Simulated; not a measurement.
# BSn: the cost of one run

All numbers are computed with the Python package of the program. Level of theory: B3LYP+D3(BJ)/def2-SVP.

### 1 Starting point

Bond lengths: Sn1–B2 2.165 Å.

No structure file is read: the coordinates are typed or built in the script.

### 2 The script

File bsn_opt.py:

```python
"""Minimum-energy structure of BSn."""

from dataclasses import dataclass
import itertools

import dft as az
from ase import Atoms
from ase.data import atomic_numbers, covalent_radii
import numpy as np
import pandas as pd


@dataclass
class Settings:
    basis_set: str = "def2-SVP"
    functional: str = "b3lyp"
    vdw: str = "d3bj"


opts = Settings()

atoms = Atoms(["Sn", "B"], positions=[
    (0.0, 0.0, 0.0),
    (0.0, 0.0, 2.165),
])
molecule = az.Crystal.molecule_from_ase(atoms)

model = (
    molecule.calculation()
    .basis(gaussian=opts.basis_set)
    .functional(opts.functional, dispersion=opts.vdw)
    .spin("collinear", total=3)
    .scf(lower_state_search="off")
)
symbols = [site.symbol for site in molecule.cartesian_sites]
start = np.array([site.position_ang for site in molecule.cartesian_sites], dtype=float)
def progress(event):
    if event["event"] == "relax_step":
        row = event["data"]
        print(f"step {row['step']:3d}  E = {row['lagrangian_ev']:.6f} eV  largest force component {row['allowed_force_max_ev_ang']:.4f} eV/A")


r = model.relax(force_tolerance=0.01, max_steps=100).session().plan().execute(on_event=progress).report
end = np.array(r["positions_ang"])

print(f"E = {r['free_energy_ev']:.6f} eV = {r['free_energy_ev'] / 27.211386246:.7f} Ha")
print("converged:", r["converged"], " doubts:", r["published_state_doubts"] or "none")

# pairs closer than 1.2 times the sum of covalent radii, before or after
radius = [covalent_radii[atomic_numbers[s]] for s in symbols]
span = lambda where, i, j: np.linalg.norm(where[i] - where[j])
bonded = [(i, j) for i, j in itertools.combinations(range(len(symbols)), 2) if min(span(start, i, j), span(end, i, j)) < 1.2 * (radius[i] + radius[j])]
print("pair        before    after (A)")
for i, j in bonded:
    print(f"{symbols[i]}{i}-{symbols[j]}{j}".ljust(10), f"{span(start, i, j):8.4f} {span(end, i, j):8.4f}")

charges = r["charge_distribution"]
table = pd.DataFrame({"atom": symbols, "mulliken": charges["mulliken_charges_e"], "lowdin": charges["lowdin_charges_e"]})
print(table.round(3).to_string())
print("dipole (e A):", np.round(charges["dipole_moment_e_ang"], 4) + 0.0)
```

### 3 The input behind the calls

The package turns the script's settings into the engine's input:

```yaml
crystal:
  periodic: [false, false, false]
  atoms:
    - { symbol: Sn, position_ang: [0.0, 0.0, 0.0] }
    - { symbol: B, position_ang: [0.0, 0.0, 2.165] }
basis:
  gaussian:
    orbitals: def2-SVP
hamiltonian:
  xc: b3lyp
  dispersion: d3bj
magnetization:
  spin_polarized: true
  initial_magnetization: 3.0
scf:
  lower_state_search: "off"
relax:
  f_tol: 0.01
  max_steps: 100
```

### 4 The run

Started as:

```bash
$ python bsn_opt.py
```

**Question.** How long does this script take on 1 thread of Arm Neoverse V2, shared host, and how much memory does it need?

About 3.1 s, with a peak of 0.21 GiB.
